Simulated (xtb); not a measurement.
# CH3NSSi (SMILES N#CS[SiH3]), step by step

Aim: a structure relaxation (GFN2-xTB), then the harmonic vibrations, then the harmonic vibrations of CH3NSSi. 

The results are computed with xtb 6.7.1 later snapshot.

## (1) The system as given

CH3NSSi has 7 atoms, charge 0, and is taken as a singlet. SMILES: `N#CS[SiH3]`. The coordinates come from a GFN2-xTB relaxation. The run starts from this shape.

Bond lengths: N1–C2 1.146 Å, C2–S3 1.667 Å, S3–Si4 2.182 Å, Si4–H5 1.455 Å, Si4–H6 1.453 Å, Si4–H7 1.455 Å. Angles: N1–C2–S3 179.6°, C2–S3–Si4 96.1°, S3–Si4–H5 106.4°, S3–Si4–H6 100.2°, S3–Si4–H7 106.7°, H5–Si4–H6 114.4°, H5–Si4–H7 113.2°, H6–Si4–H7 114.5°.

## (2) A structure relaxation at GFN2-xTB (run 1)

Input file xcontrol:

```
$chrg 0
$spin 0
$end
```

Input file geom.xyz:

```xyz
7
start
N      0.984100    -2.418820     0.756760
C      0.855860    -1.298290     0.961130
S      0.678720     0.331750     1.264130
Si    -0.483810     0.777100    -0.527450
H     -1.698880    -0.017910    -0.436470
H     -0.686560     2.205190    -0.352980
H      0.350580     0.420990    -1.665120
```

On the command line:

```
$ xtb --opt vtight --gfn 2 --input xcontrol --parallel 1 -- geom.xyz > xtb.out 2> xtb.err
```

What it wrote:

```text
* xtb version 6.7.1
[...]
          :  # basis functions                  31          :
[...]
          :  # electrons                        22          :
[...]
          :  Hamiltonian                  GFN2-xTB          :
[...]
          :  net charge                          0          :
          :  unpaired electrons                  0          :
[...]
   *** convergence criteria satisfied after 12 iterations ***
[...]
   *** GEOMETRY OPTIMIZATION CONVERGED AFTER 10 ITERATIONS ***
[...]
   *** convergence criteria satisfied after 3 iterations ***
[...]
         ::                     SUMMARY                     ::
         :::::::::::::::::::::::::::::::::::::::::::::::::::::
         :: total energy             -11.550855438787 Eh    ::
         :: gradient norm              0.000029947320 Eh/a0 ::
         :: HOMO-LUMO gap              4.196916258683 eV    ::
         ::.................................................::
         :: SCC energy               -11.708433591170 Eh    ::
         :: -> isotropic ES            0.027558412283 Eh    ::
         :: -> anisotropic ES          0.003268885804 Eh    ::
         :: -> anisotropic XC          0.012712078529 Eh    ::
         :: -> dispersion             -0.004708606867 Eh    ::
         :: repulsion energy           0.157578152384 Eh    ::
         :: add. restraining           0.000000000000 Eh    ::
         :: total charge               0.000000000000 e     ::
         :::::::::::::::::::::::::::::::::::::::::::::::::::::
[...]
          | TOTAL ENERGY              -11.550855438787 Eh   |
          | GRADIENT NORM               0.000029947320 Eh/α |
          | HOMO-LUMO GAP               4.196916258683 eV   |
           -------------------------------------------------
[...]
```

Standard error:

```text
normal termination of xtb
```

Wall time 0.079 s (1 thread of Arm Neoverse N1, shared host).

Steps, from the record of the run:

```
step  energy from the first frame kept (eV)
   0                                 0.0000
   1                                 0.0001
   2                                 0.0003
   3                                 0.0001
   4                                -0.0001
   5                                -0.0001
   6                                -0.0001
   7                                -0.0001
   8                                -0.0001
   9                                -0.0001
```

After the run. Bond lengths: N1–C2 1.146 Å, C2–S3 1.668 Å, S3–Si4 2.182 Å, Si4–H5 1.455 Å, Si4–H6 1.453 Å, Si4–H7 1.455 Å. Angles: N1–C2–S3 179.8°, C2–S3–Si4 96.0°, S3–Si4–H5 106.6°, S3–Si4–H6 100.2°, S3–Si4–H7 106.6°, H5–Si4–H6 114.3°, H5–Si4–H7 113.2°, H6–Si4–H7 114.4°.

## (3) The harmonic vibrations at GFN2-xTB (run 2)

Input file start.xyz:

```xyz
7

N      0.976182    -2.416503     0.751649
C      0.857870    -1.295965     0.962625
S      0.683275     0.334916     1.265708
Si    -0.483085     0.774557    -0.525730
H     -1.697968    -0.021178    -0.437061
H     -0.688605     2.202941    -0.353844
H      0.352340     0.421242    -1.663347
```

On the command line:

```
$ xtb start.xyz --hess --gfn 2 | tee xtb.out
```

What it wrote:

```text
* xtb version 6.7.1
[...]
          :  # basis functions                  31          :
[...]
          :  # electrons                        22          :
[...]
          :  Hamiltonian                  GFN2-xTB          :
[...]
          :  net charge                          0          :
          :  unpaired electrons                  0          :
[...]
   *** convergence criteria satisfied after 12 iterations ***
[...]
         ::                     SUMMARY                     ::
         :::::::::::::::::::::::::::::::::::::::::::::::::::::
         :: total energy             -11.550855438758 Eh    ::
         :: gradient norm              0.000030721352 Eh/a0 ::
         :: HOMO-LUMO gap              4.196938022783 eV    ::
         ::.................................................::
         :: SCC energy               -11.708433387558 Eh    ::
         :: -> isotropic ES            0.027557978332 Eh    ::
         :: -> anisotropic ES          0.003268837219 Eh    ::
         :: -> anisotropic XC          0.012712208860 Eh    ::
         :: -> dispersion             -0.004708610061 Eh    ::
         :: repulsion energy           0.157577948800 Eh    ::
         :: add. restraining           0.000000000000 Eh    ::
         :: total charge              -0.000000000000 e     ::
         :::::::::::::::::::::::::::::::::::::::::::::::::::::
[...]
        11        2.0000           -0.4049017             -11.0179 (HOMO)
        12                         -0.2506677              -6.8210 (LUMO)
[...]
          | TOTAL ENERGY              -11.550855438781 Eh   |
          | TOTAL ENTHALPY            -11.509952606377 Eh   |
          | TOTAL FREE ENERGY         -11.546632794704 Eh   |
          | GRADIENT NORM               0.000030465755 Eh/α |
[...]
```

Standard error:

```text
normal termination of xtb
```

Run time: 0.22 s. Hardware: 1 thread of Arm Neoverse N1, shared host.

## (4) The harmonic vibrations at GFN2-xTB (Si4 given mass 29.97377 u) (run 3)

Input file input.inp:

```
$hess
   modify mass: 4,29.97377
$end
```

Input file input.xyz:

```xyz
7

N      0.97618200    -2.41650300     0.75164900
C      0.85787000    -1.29596500     0.96262500
S      0.68327500     0.33491600     1.26570800
Si    -0.48308500     0.77455700    -0.52573000
H     -1.69796800    -0.02117800    -0.43706100
H     -0.68860500     2.20294100    -0.35384400
H      0.35234000     0.42124200    -1.66334700
```

On the command line:

```
$ xtb input.xyz -I input.inp --hess | tee input.out
```

What it wrote:

```text
* xtb version 6.7.1
[...]
          :  # basis functions                  31          :
[...]
          :  # electrons                        22          :
[...]
          :  Hamiltonian                  GFN2-xTB          :
[...]
          :  net charge                          0          :
          :  unpaired electrons                  0          :
[...]
   *** convergence criteria satisfied after 12 iterations ***
[...]
         ::                     SUMMARY                     ::
         :::::::::::::::::::::::::::::::::::::::::::::::::::::
         :: total energy             -11.550855438758 Eh    ::
         :: gradient norm              0.000030721352 Eh/a0 ::
         :: HOMO-LUMO gap              4.196938022783 eV    ::
         ::.................................................::
         :: SCC energy               -11.708433387558 Eh    ::
         :: -> isotropic ES            0.027557978332 Eh    ::
         :: -> anisotropic ES          0.003268837219 Eh    ::
         :: -> anisotropic XC          0.012712208860 Eh    ::
         :: -> dispersion             -0.004708610061 Eh    ::
         :: repulsion energy           0.157577948800 Eh    ::
         :: add. restraining           0.000000000000 Eh    ::
         :: total charge              -0.000000000000 e     ::
         :::::::::::::::::::::::::::::::::::::::::::::::::::::
[...]
        11        2.0000           -0.4049017             -11.0179 (HOMO)
        12                         -0.2506677              -6.8210 (LUMO)
[...]
          | TOTAL ENERGY              -11.550855438781 Eh   |
          | TOTAL ENTHALPY            -11.509989863075 Eh   |
          | TOTAL FREE ENERGY         -11.546749372412 Eh   |
          | GRADIENT NORM               0.000030465755 Eh/α |
[...]
```

Standard error:

```text
normal termination of xtb
```

Wall time 0.21 s (1 thread of Arm Neoverse N1, shared host).

## (5) Outcome

| quantity | value |
| --- | --- |
| run 1, GFN2-xTB: total energy at the end | -11.55086 Eh |
| run 1, GFN2-xTB: dipole moment | 4.75 D |
| run 1, GFN2-xTB: HOMO energy | -11.02 eV |
| run 1, GFN2-xTB: LUMO energy | -6.82 eV |
| run 1, GFN2-xTB: HOMO–LUMO gap | 4.20 eV |
| run 1, GFN2-xTB: dispersion energy | -12.36 kJ/mol |
| run 1, GFN2-xTB: mean polarisability (D4 model) | 65.1 bohr³ |
| run 2, GFN2-xTB: lowest harmonic wavenumber | 86 cm⁻¹ |
| run 2, GFN2-xTB: highest harmonic wavenumber | 2368 cm⁻¹ |
| run 2, GFN2-xTB: zero-point energy | 89.3 kJ/mol |
| run 3, GFN2-xTB: highest harmonic wavenumber | 2365 cm⁻¹ |
| run 3, GFN2-xTB: zero-point energy | 89.1 kJ/mol |

The optimisation (run 1, GFN2-xTB) took 10 steps and changed the energy by -0.000 eV. Mulliken charges (run 1, GFN2-xTB) run from -0.25 on N1 to +0.50 on Si4. All 15 modes (run 2, GFN2-xTB) are real, so the shape is a minimum at this level. All 15 modes (run 3, GFN2-xTB) are real, so the shape is a minimum at this level.
